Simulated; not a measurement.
**Ta2Si: a trial structure relaxed**

The task: take a trial cell of Ta2Si to zero force and stress.

Method: DFT PBE, scalar-relativistic, plane waves, PAW.

**1. The starting structure**

It takes space group P4/mmm (No. 123, tetragonal). The conventional cell has a = 3.757 Å, b = 3.757 Å, c = 3.730 Å, α = 90.00°, β = 90.00°, γ = 90.00°. Ta (site symmetry 4/mmm) is surrounded by 2 Ta at 1.87 Å. Ta (site symmetry 4/mmm) has 2 Ta at 1.87 Å and 4 Si at 2.66 Å as nearest neighbours. Si (site symmetry 4/mmm) is surrounded by 4 Ta at 2.66 Å.

Coordinates:

```
CELL_PARAMETERS angstrom
3.75737 0.00000 0.00000
0.00000 3.75737 0.00000
0.00000 0.00000 3.73014
ATOMIC_POSITIONS crystal
Ta 0.00000 0.00000 0.00000
Ta 0.00000 0.00000 0.50000
Si 0.50000 0.50000 0.50000
```

Recipe of the guess: random cell by space group and Wyckoff sites (P4/mmm, No. 123). Its size is a rough estimate.

**2. A first look at the guess**

Contents of input.yaml:

```yaml
crystal:
  lattice:
    - [3.75736783, 0.0, 0.0]
    - [0.0, 3.75736783, 0.0]
    - [0.0, 0.0, 3.73013886]
  atoms:
    - { symbol: Ta, position: [0.0, 0.0, 0.0] }
    - { symbol: Ta, position: [0.0, 0.0, 0.5] }
    - { symbol: Si, position: [0.5, 0.5, 0.5] }
basis:
  ecutwfc: 420
kpoints:
  mp_grid: { grid: [6, 6, 6] }
hamiltonian:
  xc: pbe
scf:
  occupations: { method: gaussian, width: 0.1 }
  lower_state_search: "off"
output:
  forces: true
  stress: true
  eigenvalues: true
```

The run is started by

```sh
$ dft run input.yaml --threads 1 --pin off --max-ram 2560MiB --backend cpu --events-out ev --progress --plain --runs-dir out
```

What it wrote, shortened:

```text
Warning: RAYON_NUM_THREADS=1 ignored (pool sized by the plan → 1); use --threads N
[...]
Pseudopotentials: kind: paw
Pseudopotential: Ta, paw, valence charge 13, recommended cutoff 420 eV (normal), Ta.paw
Pseudopotential: Si, paw, valence charge 4, recommended cutoff 420 eV (normal), Si.paw
Functional definition: PBE
[...]
Crystal: 3 atoms, lattice volume = 52.661 Å³
Basis set: ecut = 420 eV, 1021 PW (Γ), exchange–correlation on 54×54×50 points (8 copies of the dense FFT grid, shifted against one another)
Bands: 19, of which v1, the nominal top of the filled ones, is band 15 counted from 1 (14 counted from 0)
Symmetry: 16 space group operations
Space group: P4/mmm (ITA 123), of the structure as read, at distance tolerance 3.7e-5 Å
k-points: 40 of 216
[...]
SCF iter   1: F=—  HF=-20484.414763 eV  |F-HF|=—  |Δ(HF+E_count)|=         —  Δρ=2.38e-2  dr2=1.45e-1  ethr=1.77e-3  ⟨swp⟩=5.3  Hψ=3848  notcnv=0
[...]
SCF iter   7: F=-20484.387319 eV  HF=-20484.387319 eV  |F-HF|=4.66e-9  |Δ(HF+E_count)|=   9.00e-8  Δρ=8.37e-6  dr2=4.34e-8  ethr=3.33e-10  ⟨swp⟩=6.2  Hψ=3512  notcnv=0
[...]
SCF converged after 7 iterations
Free energy (F): -20484.387319 eV
[...]
E sigma→0 (E₀):  -20484.378192 eV
Entropy (-TS):   -0.018255 eV (-6.085 meV/atom)
Fermi energy:    15.856196 eV
[...]
--- Forces (eV/Å), atoms counted from 1 ---
  atom   1  Ta     0.00000000    -0.00000000     0.00000000
  atom   2  Ta     0.00000000     0.00000000     0.00000000
  atom   3  Si    -0.00000000     0.00000000     0.00000000
[...]
--- Stress (GPa, compression-positive) ---
       -4.395217       0.000000       0.000000
        0.000000      -4.395217       0.000000
        0.000000       0.000000     322.251480
  P = ⅓ Tr σ = 104.4870 GPa (1044.870 kbar)
--- Band table (eV; the first three rows and the last of 40) ---
  k-point 0: bands = ["-54.2479", "-50.6515", "-27.2643", "-20.1671", "-20.1671", "-17.2382", "-17.2382", "-11.3669", "5.0124", "9.3795", "9.3795", "11.2096", "11.4533", "13.9428", "15.7670", "15.7693", "15.7693", "16.0472", "18.5455"]
[...]
```

It took 6.3 s on 1 thread of Intel Xeon at 2.50GHz (Skylake/Cascade Lake), shared host; peak memory 0.35 GiB.

Read-out: pressure 104.5 GPa, largest force 0.00 eV/Å, gap on this mesh none (metal). A guess like this is first relaxed loosely on the coarse mesh.

**3. Rough relaxation on the coarse mesh**

Edit input.yaml of step 2 so:

```diff
@@ -22 +22,6 @@
   eigenvalues: true
+relax:
+  adjacent_minimum: "off"
+  f_tol: 0.04
+  max_steps: 70
+  cell: { stress_tol: 0.4 }
```

The run is started by

```sh
$ dft run input.yaml --threads 1 --pin off --max-ram 2560MiB --backend cpu --events-out ev --progress --plain --runs-dir out
```

What it wrote:

```text
Warning: RAYON_NUM_THREADS=1 ignored (pool sized by the plan → 1); use --threads N
Engine: dft, x86_64-unknown-linux-gnu
[... 4 set-up lines as earlier in the session ...]
  parameter kappa = 0.804
  parameter beta = 0.06672455060314922
  exchange = pbe_x(kappa = kappa, mu = beta*pi^2/3)
  correlation = pbe_c(beta = beta)
Crystal: 3 atoms, lattice volume = 52.661 Å³
Basis set: ecut = 420 eV, 1021 PW (Γ), exchange–correlation on 54×54×50 points (8 copies of the dense FFT grid, shifted against one another)
Bands: 19, of which v1, the nominal top of the filled ones, is band 15 counted from 1 (14 counted from 0)
[... 2 set-up lines as earlier in the session ...]
k-points: 40 of 216
Non-local potential: Ta, projectors of the file, l = 0: 3, l = 1: 2, l = 2: 2, l = 3: 1
Non-local potential: Si, projectors of the file, l = 0: 2, l = 1: 2, l = 2: 2
PAW form: soft (Blöchl's): semilocal exchange-correlation on the pseudo side does not see the compensation charge
PAW one-centre angular grid: Ta, 590 points (default); XC on 64 Gauss nodes
PAW one-centre angular grid: Si, 110 points (default); XC on 64 Gauss nodes
Initial density: superposition of atomic densities (neutral atoms: chi_scale 0, normalization atom), corrected by the library's trained network
Initial wavefunctions: pseudopotential atomic-orbital guess
Functional: x = pbe(κ = 0.804, μ = 0.2195149727645171), c = pbe(β = 0.06672455060314922)
SCF iter   1: F=—  HF=-20484.414763 eV  |F-HF|=—  |Δ(HF+E_count)|=         —  Δρ=2.38e-2  dr2=1.45e-1  ethr=1.77e-3  ⟨swp⟩=5.3  Hψ=3848  notcnv=0
preconditioner: auto → Kerker (q_TF=auto, 2.484 Å⁻¹)  [metal: Δε(μ)=0.020 eV  Ē_g=6.041 eV  σ=0.100 eV  W_gap=0.11  n_scr=18 (ndim 8)  ℏωp=19.1 eV  f_vac=0.000  D(μ)=3.41/eV (n_scr^D=32)]
SCF iter   2: F=—  HF=-20484.391792 eV  |F-HF|=—  |Δ(HF+E_count)|=   2.30e-2  Δρ=1.29e-2  dr2=3.30e-2  ethr=4.82e-4  ⟨swp⟩=1.5  Hψ=1126  notcnv=0
SCF iter   3: F=—  HF=-20484.387444 eV  |F-HF|=—  |Δ(HF+E_count)|=   4.35e-3  Δρ=2.09e-3  dr2=1.71e-3  ethr=1.10e-4  ⟨swp⟩=2.6  Hψ=1287  notcnv=0
SCF iter   4: F=—  HF=-20484.387331 eV  |F-HF|=—  |Δ(HF+E_count)|=   1.13e-4  Δρ=6.43e-4  dr2=2.45e-4  ethr=5.70e-6  ⟨swp⟩=2.1  Hψ=1029  notcnv=0
SCF iter   5: F=—  HF=-20484.387313 eV  |F-HF|=—  |Δ(HF+E_count)|=   1.78e-5  Δρ=1.72e-4  dr2=1.38e-5  ethr=8.16e-7  ⟨swp⟩=2.4  Hψ=1154  notcnv=0
SCF iter   6: F=—  HF=-20484.387319 eV  |F-HF|=—  |Δ(HF+E_count)|=   5.89e-6  Δρ=4.30e-5  dr2=1.04e-6  ethr=4.61e-8  ⟨swp⟩=2.2  Hψ=1169  notcnv=0
SCF iter   7: F=-20484.387319 eV  HF=-20484.387319 eV  |F-HF|=4.64e-9  |Δ(HF+E_count)|=   8.99e-8  Δρ=8.37e-6  dr2=4.34e-8  ethr=3.33e-10  ⟨swp⟩=6.2  Hψ=3511  notcnv=0
SCF 1 converged in 7 iterations: F = -20484.387319 eV  dr2 = 4.34e-8
relax step   1: F+E_penalty+E_count = -20484.38731936 eV  Δ(F+E_penalty+E_count) = +0.000e0 eV  max|allowed force component| = 2.630e-30 eV/Å  Δτ_max = 0.0000 Å  P = +104.487 GPa  Ω = 52.661 Å³  (7 SCF iters, dr2 threshold 1.00e-7 eV, accepted)
Crystal: 3 atoms, lattice volume = 55.146 Å³
Basis set: ecut = 420 eV, 1053 PW (Γ), exchange–correlation on 54×54×50 points (8 copies of the dense FFT grid, shifted against one another)
Initial density: handed on by an earlier stage of this run
Initial wavefunctions: those handed on with the density
iter 1 solved again at ethr=1.55e-3 eV; its pass at ethr=3.10e-3 eV (dr2=4.64e-1 eV) is discarded
SCF iter   1: F=—  HF=-20488.700666 eV  |F-HF|=—  |Δ(HF+E_count)|=         —  Δρ=1.84e-2  dr2=4.65e-1  ethr=1.55e-3  ⟨swp⟩=1.0  Hψ=4727  notcnv=0
preconditioner: auto → Kerker (q_TF=auto, 2.465 Å⁻¹)  [metal: Δε(μ)=0.023 eV  Ē_g=5.703 eV  σ=0.100 eV  W_gap=0.13  n_scr=18 (ndim 8)  ℏωp=18.7 eV  f_vac=0.000  D(μ)=3.26/eV (n_scr^D=28)]
SCF iter   2: F=—  HF=-20488.612374 eV  |F-HF|=—  |Δ(HF+E_count)|=   8.83e-2  Δρ=7.06e-3  dr2=4.39e-2  ethr=1.55e-3  ⟨swp⟩=2.2  Hψ=1052  notcnv=0
SCF iter   3: F=—  HF=-20488.601538 eV  |F-HF|=—  |Δ(HF+E_count)|=   1.08e-2  Δρ=2.42e-3  dr2=2.54e-3  ethr=1.46e-4  ⟨swp⟩=2.1  Hψ=1189  notcnv=0
SCF iter   4: F=—  HF=-20488.600927 eV  |F-HF|=—  |Δ(HF+E_count)|=   6.12e-4  Δρ=7.06e-4  dr2=3.48e-4  ethr=8.47e-6  ⟨swp⟩=2.7  Hψ=1288  notcnv=0
SCF iter   5: F=—  HF=-20488.600881 eV  |F-HF|=—  |Δ(HF+E_count)|=   4.53e-5  Δρ=1.94e-4  dr2=2.67e-5  ethr=1.16e-6  ⟨swp⟩=2.1  Hψ=1029  notcnv=0
SCF iter   6: F=—  HF=-20488.600897 eV  |F-HF|=—  |Δ(HF+E_count)|=   1.57e-5  Δρ=4.11e-5  dr2=1.19e-6  ethr=8.91e-8  ⟨swp⟩=2.0  Hψ=1039  notcnv=0
SCF iter   7: F=-20488.600897 eV  HF=-20488.600897 eV  |F-HF|=6.35e-8  |Δ(HF+E_count)|=   3.52e-8  Δρ=1.06e-5  dr2=1.12e-7  ethr=1.00e-9  ⟨swp⟩=6.4  Hψ=3436  notcnv=0
SCF 2 converged in 7 iterations: F = -20488.600897 eV  dr2 = 1.12e-7
relax step   2: F+E_penalty+E_count = -20488.60089693 eV  Δ(F+E_penalty+E_count) = -4.214e0 eV  max|allowed force component| = 8.382e-31 eV/Å  Δτ_max = 0.0000 Å  P = +65.670 GPa  Ω = 55.146 Å³  energy of the carried Pulay correction = -1.661e-3 eV  (7 SCF iters, dr2 threshold 3.00e-7 eV, accepted)
Crystal: 3 atoms, lattice volume = 57.191 Å³
Basis set: ecut = 420 eV, 1109 PW (Γ), exchange–correlation on 54×54×50 points (8 copies of the dense FFT grid, shifted against one another)
iter 1 solved again at ethr=1.17e-3 eV; its pass at ethr=3.10e-3 eV (dr2=3.51e-1 eV) is discarded
SCF iter   1: F=—  HF=-20491.429988 eV  |F-HF|=—  |Δ(HF+E_count)|=         —  Δρ=1.58e-2  dr2=3.52e-1  ethr=1.17e-3  ⟨swp⟩=1.0  Hψ=4823  notcnv=0
preconditioner: auto → Kerker (q_TF=auto, 2.450 Å⁻¹)  [metal: Δε(μ)=0.010 eV  Ē_g=5.391 eV  σ=0.100 eV  W_gap=0.05  n_scr=18 (ndim 8)  ℏωp=18.4 eV  f_vac=0.000  D(μ)=4.44/eV (n_scr^D=48)]
SCF iter   2: F=—  HF=-20491.376396 eV  |F-HF|=—  |Δ(HF+E_count)|=   5.36e-2  Δρ=8.41e-3  dr2=1.03e-1  ethr=1.17e-3  ⟨swp⟩=1.0  Hψ=761  notcnv=0
SCF iter   3: F=—  HF=-20491.359560 eV  |F-HF|=—  |Δ(HF+E_count)|=   1.68e-2  Δρ=5.03e-3  dr2=1.07e-2  ethr=3.43e-4  ⟨swp⟩=1.7  Hψ=1084  notcnv=0
SCF iter   4: F=—  HF=-20491.359598 eV  |F-HF|=—  |Δ(HF+E_count)|=   3.79e-5  Δρ=4.14e-3  dr2=1.14e-2  ethr=3.57e-5  ⟨swp⟩=2.7  Hψ=1453  notcnv=0
SCF iter   5: F=—  HF=-20491.358202 eV  |F-HF|=—  |Δ(HF+E_count)|=   1.40e-3  Δρ=2.39e-3  dr2=3.63e-3  ethr=3.57e-5  ⟨swp⟩=1.0  Hψ=767  notcnv=0
SCF iter   6: F=—  HF=-20491.357629 eV  |F-HF|=—  |Δ(HF+E_count)|=   5.74e-4  Δρ=7.52e-4  dr2=3.44e-4  ethr=1.21e-5  ⟨swp⟩=1.0  Hψ=775  notcnv=0
SCF iter   7: F=—  HF=-20491.357574 eV  |F-HF|=—  |Δ(HF+E_count)|=   5.50e-5  Δρ=8.37e-5  dr2=4.43e-6  ethr=1.15e-6  ⟨swp⟩=1.1  Hψ=779  notcnv=0
SCF iter   8: F=—  HF=-20491.357593 eV  |F-HF|=—  |Δ(HF+E_count)|=   1.88e-5  Δρ=1.90e-5  dr2=1.27e-7  ethr=1.00e-9  ⟨swp⟩=4.1  Hψ=3753  notcnv=0
SCF iter   9: F=-20491.357593 eV  HF=-20491.357593 eV  |F-HF|=2.58e-10  |Δ(HF+E_count)|=   8.56e-9  Δρ=2.60e-6  dr2=1.73e-9  ethr=4.23e-10  ⟨swp⟩=2.7  Hψ=2472  notcnv=0
the search or the solves at the SCF's close seem to have found levels that the self-consistency loop had missed (the run counts 1). By its estimate they hold under 1e-12 electrons; where the run keeps them, the occupations were computed again with them
SCF 3 converged in 9 iterations: F = -20491.357593 eV  dr2 = 1.73e-9
relax step   3: F+E_penalty+E_count = -20491.35759251 eV  Δ(F+E_penalty+E_count) = -2.757e0 eV  max|allowed force component| = 3.057e-30 eV/Å  Δτ_max = 0.0000 Å  P = +41.530 GPa  Ω = 57.191 Å³  energy of the carried Pulay correction = -2.999e-3 eV  (9 SCF iters, dr2 threshold 3.00e-7 eV, accepted)
[... from here on, the SCF cycles and remarks between the steps are left out ...]
relax step   4: F+E_penalty+E_count = -20493.52775537 eV  Δ(F+E_penalty+E_count) = -2.170e0 eV  max|allowed force component| = 4.602e-31 eV/Å  Δτ_max = 0.0000 Å  P = +33.000 GPa  Ω = 58.657 Å³  energy of the carried Pulay correction = -3.970e-3 eV  (7 SCF iters, dr2 threshold 3.00e-7 eV, accepted)
relax step   5: F+E_penalty+E_count = -20495.11177939 eV  Δ(F+E_penalty+E_count) = -1.584e0 eV  max|allowed force component| = 6.574e-32 eV/Å  Δτ_max = 0.0000 Å  P = +18.506 GPa  Ω = 60.252 Å³  energy of the carried Pulay correction = -4.993e-3 eV  (8 SCF iters, dr2 threshold 3.00e-7 eV, accepted)
relax step   6: F+E_penalty+E_count = -20496.18235097 eV  Δ(F+E_penalty+E_count) = -1.071e0 eV  max|allowed force component| = 2.630e-31 eV/Å  Δτ_max = 0.0000 Å  P = +10.505 GPa  Ω = 60.260 Å³  energy of the carried Pulay correction = -5.130e-3 eV  (7 SCF iters, dr2 threshold 3.00e-7 eV, accepted)
relax step   7: F+E_penalty+E_count = -20496.76199863 eV  Δ(F+E_penalty+E_count) = -5.796e-1 eV  max|allowed force component| = 1.972e-31 eV/Å  Δτ_max = 0.0000 Å  P = +6.464 GPa  Ω = 59.863 Å³  energy of the carried Pulay correction = -5.045e-3 eV  (6 SCF iters, dr2 threshold 3.00e-7 eV, accepted)
relax step   8: F+E_penalty+E_count = -20496.95059358 eV  Δ(F+E_penalty+E_count) = -1.886e-1 eV  max|allowed force component| = 1.150e-31 eV/Å  Δτ_max = 0.0000 Å  P = +0.707 GPa  Ω = 61.595 Å³  energy of the carried Pulay correction = -6.128e-3 eV  (7 SCF iters, dr2 threshold 3.00e-7 eV, accepted)
relax step   9: F+E_penalty+E_count = -20496.96851246 eV  Δ(F+E_penalty+E_count) = -1.792e-2 eV  max|allowed force component| = 3.911e-30 eV/Å  Δτ_max = 0.0000 Å  P = -0.210 GPa  Ω = 61.846 Å³  energy of the carried Pulay correction = -6.317e-3 eV  (6 SCF iters, dr2 threshold 3.00e-7 eV, accepted)
relax step  10: F+E_penalty+E_count = -20496.96932718 eV  Δ(F+E_penalty+E_count) = -8.147e-4 eV  max|allowed force component| = 1.315e-30 eV/Å  Δτ_max = 0.0000 Å  P = +0.257 GPa  Ω = 61.600 Å³  energy of the carried Pulay correction = -6.193e-3 eV  (5 SCF iters, dr2 threshold 3.00e-7 eV, accepted)
relax step  11: F+E_penalty+E_count = -20497.06270505 eV  Δ(F+E_penalty+E_count) = -9.338e-2 eV  max|allowed force component| = 5.916e-31 eV/Å  Δτ_max = 0.0000 Å  P = +1.859 GPa  Ω = 61.600 Å³  stress off target by 4.99e0 GPa  SCF on the basis re-selected at this cell (its energy is not comparable with the rows above)  (6 SCF iters)
relax step  12: F+E_penalty+E_count = -20497.08754363 eV  Δ(F+E_penalty+E_count) = -2.484e-2 eV  max|allowed force component| = 3.287e-31 eV/Å  Δτ_max = 0.0000 Å  P = +0.311 GPa  Ω = 62.535 Å³  energy of the carried Pulay correction = -2.550e-4 eV  (6 SCF iters, dr2 threshold 3.00e-7 eV, accepted)
relax step  13: F+E_penalty+E_count = -20497.06148284 eV  Δ(F+E_penalty+E_count) = +2.606e-2 eV  max|allowed force component| = 5.095e-31 eV/Å  Δτ_max = 0.0000 Å  P = -0.439 GPa  Ω = 63.336 Å³  energy of the carried Pulay correction = -5.030e-4 eV  (7 SCF iters, dr2 threshold 3.00e-7 eV, rejected (line search))
relax step  14: F+E_penalty+E_count = -20497.08927733 eV  Δ(F+E_penalty+E_count) = -1.734e-3 eV  max|allowed force component| = 1.315e-31 eV/Å  Δτ_max = 0.0000 Å  P = -0.061 GPa  Ω = 62.793 Å³  energy of the carried Pulay correction = -3.302e-4 eV  (8 SCF iters, accepted)
iter 1 solved again at ethr=6.31e-8 eV; its pass at ethr=3.10e-3 eV (dr2=1.89e-5 eV) is discarded
SCF iter   1: F=—  HF=-20497.089462 eV  |F-HF|=—  |Δ(HF+E_count)|=         —  Δρ=2.24e-4  dr2=8.32e-7  ethr=6.31e-8  ⟨swp⟩=3.1  Hψ=5730  notcnv=0
preconditioner: auto → Kerker (q_TF=auto, 2.412 Å⁻¹)  [metal: Δε(μ)=0.070 eV  Ē_g=4.758 eV  σ=0.100 eV  W_gap=0.37  n_scr=16 (ndim 8)  ℏωp=17.5 eV  f_vac=0.000  D(μ)=2.83/eV (n_scr^D=28)]
SCF iter   2: F=—  HF=-20497.089639 eV  |F-HF|=—  |Δ(HF+E_count)|=   1.77e-4  Δρ=1.14e-4  dr2=2.17e-7  ethr=2.77e-9  ⟨swp⟩=1.6  Hψ=798  notcnv=0
SCF iter   3: F=—  HF=-20497.089671 eV  |F-HF|=—  |Δ(HF+E_count)|=   3.20e-5  Δρ=1.93e-6  dr2=2.91e-9  ethr=7.23e-10  ⟨swp⟩=2.0  Hψ=1106  notcnv=0
SCF iter   4: F=-20497.089671 eV  HF=-20497.089671 eV  |F-HF|=1.16e-10  |Δ(HF+E_count)|=  5.38e-10  Δρ=6.97e-7  dr2=1.19e-10  ethr=6.40e-12  ⟨swp⟩=4.4  Hψ=2581  notcnv=0
SCF 15 converged in 4 iterations: F = -20497.089671 eV  dr2 = 1.19e-10
relax step  15: F+E_penalty+E_count = -20497.08967101 eV  Δ(F+E_penalty+E_count) = -3.937e-4 eV  max|allowed force component| = 2.367e-30 eV/Å  Δτ_max = 0.0000 Å  P = -0.061 GPa  Ω = 62.793 Å³  stress off target by 1.22e-1 GPa  SCF on the basis re-selected at this cell (its energy is not comparable with the rows above)  (4 SCF iters)
basis re-selected at this cell: Δ(F+E_penalty+E_count) = -3.937e-4 eV, ΔP = +0.001 GPa vs the last step (what re-selecting the basis moved, of the pressure what is left beyond the Pulay correction that the steps carried, after the strain that the cell walked since its last selection, with what the two solves' SCF thresholds leave and, on support functions, any second-order correction that the steps lacked; it is no measure of the basis error at this ecutwfc). This SCF's stress stands 1.22e-1 GPa from its target on what of the cell is left free (relax.cell.stress_tol is 4.00e-1 GPa) and its largest allowed force component is 2.37e-30 eV/Å (relax.f_tol is 4.00e-2 eV/Å): within both
SCF converged after 4 iterations
Free energy (F): -20497.089671 eV
Harris-Foulkes:  -20497.089671 eV  (|F-HF|=1.16e-10)
Internal energy: -20497.075513 eV  (E = F + TS)
E sigma→0 (E₀):  -20497.082592 eV
Entropy (-TS):   -0.014158 eV (-4.719 meV/atom)
Fermi energy:    12.832252 eV
--- Per-component energies (eV) ---
  E_band       = -347.734902
  E_kinetic    = 770.428886
  E_local      = -1766.914969  (includes V_loc(G=0)·N_el)
  E_nonlocal   = 58.346755
  E_hartree    = 635.427566
  E_xc         = -489.952466
  E_vxc        = -451.935755  (∫ρ·V_xc dr)
  E_paw        = -17306.231814  (= ΣΔE_a)
  E_vpaw       = -228.515215  (= ΣTr[D̂ρ^β])
  E_aug_tail   = 0.000300  (compensation charges beyond the density's cutoff)
  E_ewald      = -2398.179770
  E_smearing   = -0.014158  (= −TS)
  E_closure    = 0.000000  (closes the sum)
  Σ components = -20497.089671   (vs F -20497.089671, Δ=0.00e0)
--- Forces (eV/Å), atoms counted from 1 ---
  atom   1  Ta     0.00000000     0.00000000     0.00000000
  atom   2  Ta    -0.00000000    -0.00000000     0.00000000
  atom   3  Si     0.00000000     0.00000000     0.00000000
  max |Σ_I F_I| component: 0.00e0 eV/Å
--- Stress (GPa, compression-positive) ---
       -0.122456       0.000000       0.000000
        0.000000      -0.122456       0.000000
        0.000000       0.000000       0.062486
  P = ⅓ Tr σ = -0.0608 GPa (-0.608 kbar)
--- Band table (eV; the first three rows and the last of 40) ---
  k-point 0: bands = ["-55.6776", "-54.4996", "-22.5739", "-22.1208", "-22.1208", "-21.1496", "-21.1496", "-20.6248", "2.4431", "8.5833", "9.9363", "10.3971", "10.4202", "11.7951", "11.7951", "12.2857", "13.1951", "14.4234", "14.4234"]
  k-point 1: bands = ["-55.6765", "-54.5008", "-22.4857", "-22.1186", "-22.1186", "-21.1524", "-21.1524", "-20.7353", "2.5135", "8.2144", "10.0074", "10.2791", "11.4603", "11.9986", "11.9986", "12.1446", "13.2196", "14.3755", "14.3755"]
  k-point 2: bands = ["-55.6744", "-54.5033", "-22.2658", "-22.1140", "-22.1140", "-21.1581", "-21.1581", "-20.9995", "2.6608", "7.5934", "10.1791", "11.2372", "11.8400", "12.4910", "12.5651", "12.5651", "13.2716", "14.1381", "14.1381"]
  k-point 39: bands = ["-55.6666", "-54.4963", "-22.2085", "-22.2085", "-22.0918", "-21.2933", "-21.2933", "-21.1485", "4.8008", "9.8918", "9.8918", "10.3658", "11.1624", "11.1624", "13.2288", "13.5282", "14.2160", "14.2160", "15.0514"]
--- Relaxed structure (13 steps of the walk, 12 accepted, 2 SCFs on fresh bases) ---
  F+E_penalty+E_count = -20497.08967101 eV   max|allowed force component| = 2.367e-30 eV/Å   (the final SCF, on the basis selected at the relaxed cell)
  cell:  # Å, volume = 62.7926 Å³
    - [3.4673337802765447, -1.544483870035183e-33, 0.0]
    - [-2.7028467725615703e-33, 3.4673337802765447, 0.0]
    - [0.0, 0.0, 5.222967247655796]
  atoms:
    - { symbol: Ta, position: [-3.5518437066648777e-35, -2.4569191482266184e-36, 0.0] }
    - { symbol: Ta, position: [-7.837973574299648e-35, -3.545638838697163e-37, 0.5] }
    - { symbol: Si, position: [0.5, 0.5, 0.5] }
```

It took 1.7 min on 1 thread of Intel Xeon at 2.50GHz (Skylake/Cascade Lake), shared host; peak memory 0.37 GiB.

Step by step:

```csv
step,energy from step 1 (eV/cell),largest force component (eV/Å),pressure (GPa),volume (Å³)
1,0.0000,0.0000,104.49,52.66
2,-4.2136,0.0000,65.67,55.15
3,-6.9703,0.0000,41.53,57.19
4,-9.1404,0.0000,33.00,58.66
5,-10.7245,0.0000,18.51,60.25
6,-11.7950,0.0000,10.50,60.26
7,-12.3747,0.0000,6.46,59.86
8,-12.5633,0.0000,0.71,61.60
9,-12.5812,0.0000,-0.21,61.85
10,-12.5820,0.0000,0.26,61.60
11,-12.6754,0.0000,1.86,61.60
12,-12.7002,0.0000,0.31,62.53
13,-12.6742,0.0000,-0.44,63.34
14,-12.7020,0.0000,-0.06,62.79
15,-12.7024,0.0000,-0.06,62.79
```

Step 1 is the start. Steps 11, 15 each repeat the geometry before them on a plane-wave basis chosen anew, so the energy can jump there without any move. Step 13 was tried and not accepted.

|  | before | after | change |
| --- | --- | --- | --- |
| a (Å) | 3.757 | 3.467 | -7.7 % |
| b (Å) | 3.757 | 3.467 | -7.7 % |
| c (Å) | 3.730 | 5.223 | +40.0 % |
| volume (Å³/atom) | 17.55 | 20.93 | +19.2 % |
| shortest distance (Å) | 1.865 | 2.452 | +31.5 % |
| space group (0.01 Å) | P4/mmm | P4/mmm | same |

Forces and stress were held to the start's 16 operations: a distortion of lower symmetry was not tested.

(Part 1 of 2 ends here.)
